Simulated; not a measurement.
Debugging a rigid scan of one bond length of C₂H₆NSi, SMILES C=C[SiH2][NH] (the DFT code, driven from Python).

Script `scan_c2h6nsi.py`:
```python
import dft
import matplotlib.pyplot as plt
import numpy as np

molecule = (
    dft.Crystal.molecule()
    .atom("C", (0.0494, 1.8796, 0.1341))
    .atom("C", (0.4542, 0.6796, 0.3232))
    .atom("Si", (-0.3523, -0.8677, -0.2618))
    .atom("N", (0.7402, -2.2111, 0.2665))
    .atom("H", (-0.9142, 2.1047, -0.4443))
    .atom("H", (0.5461, 2.7936, 0.5075))
    .atom("H", (1.4037, 0.5202, 0.8794))
    .atom("H", (-1.6372, -1.0031, 0.3245))
    .atom("H", (-0.4139, -0.8748, -1.6847))
    .atom("H", (0.2071, -3.0722, -0.0415))
)

symbols = [site.symbol for site in molecule.cartesian_sites]
start = np.array([site.position_ang for site in molecule.cartesian_sites])
axis = (start[7] - start[2]) / np.linalg.norm(start[7] - start[2])
moving = [7]
lengths, energies = [1.249, 1.305, 1.362, 1.419, 1.476, 1.532, 1.589, 1.674], []
for length in lengths:
    xyz = start.copy()
    xyz[moving] += (length - np.linalg.norm(start[7] - start[2])) * axis
    point = dft.Crystal.molecule()
    for symbol, xyz in zip(symbols, xyz):
        point = point.atom(symbol, xyz.tolist())
    setup = (
        point.calculation()
        .basis(gaussian="cc-pVDZ")
        .correlation("mp2")
        .spin("collinear", total=1)
        .charge(0.5)
    )
    rep = setup.run().report
    energies.append(rep["free_energy_ev"])
    print(f"r = {length:6.3f} A  E = {energies[-1]:.5f} eV  <S^2> = {abs(rep['mean_field']['state']['spin_squared']):.3f}")

fit = np.polynomial.Polynomial.fit(lengths, np.array(energies) - min(energies), 4).convert()
roots = [r.real for r in fit.deriv().roots() if abs(r.imag) < 1e-9 and fit.deriv(2)(r.real) > 0]
r_e = min(roots, key=lambda r: abs(r - lengths[int(np.argmin(energies))]))
print(f"minimum of the fit at {r_e:.4f} A, force constant {fit.deriv(2)(r_e):.2f} eV/A^2")
plt.figure(figsize=(4.5, 3))
plt.plot(lengths, np.array(energies) - min(energies), "o-")
plt.xlabel("bond length (A)")
plt.ylabel("E - E(min) (eV)")
plt.tight_layout()
plt.savefig("scan.png", dpi=100)
```

`python scan_c2h6nsi.py` gives:
```text
Traceback (most recent call last):
  File "scan_c2h6nsi.py", line 37, in <module>
    rep = setup.run().report
          ~~~~~~~~~^^
  ...
dft.RefusalError: invalid value for `total_charge`: a molecule in open space takes a whole number
```
(Library frames cut from the traceback.)

Why does it end like this?

The fault: a molecule's charge must be whole. Mended:

```diff
--- before
+++ after
@@ -34,3 +34,2 @@
         .spin("collinear", total=1)
-        .charge(0.5)
     )
```

After the fix:

```console
$ python scan_c2h6nsi.py
r =  1.249 A  E = -11510.98001 eV  <S^2> = 0.758
r =  1.305 A  E = -11511.33294 eV  <S^2> = 0.758
r =  1.362 A  E = -11511.56694 eV  <S^2> = 0.759
r =  1.419 A  E = -11511.70019 eV  <S^2> = 0.759
r =  1.476 A  E = -11511.75328 eV  <S^2> = 0.759
r =  1.532 A  E = -11511.74347 eV  <S^2> = 0.759
r =  1.589 A  E = -11511.68383 eV  <S^2> = 0.759
r =  1.674 A  E = -11511.52519 eV  <S^2> = 0.759
minimum of the fit at 1.4934 A, force constant 17.96 eV/A^2
```

Notes:
- Total energies depend on the basis set; only differences at equal settings carry meaning.
- The rest of the molecule is held rigid at a force-field or estimated start geometry, and the basis set is modest; single-reference methods fail as a bond breaks.
- The species is open-shell (spin multiplicity 2).
- S² is that of the Hartree-Fock reference.
- The whole script took 22 s on 1 thread of Arm Neoverse V2 (shared host), peak memory 0.32 GiB.

(Lines on the test bed's own set-up are left out of the output.)
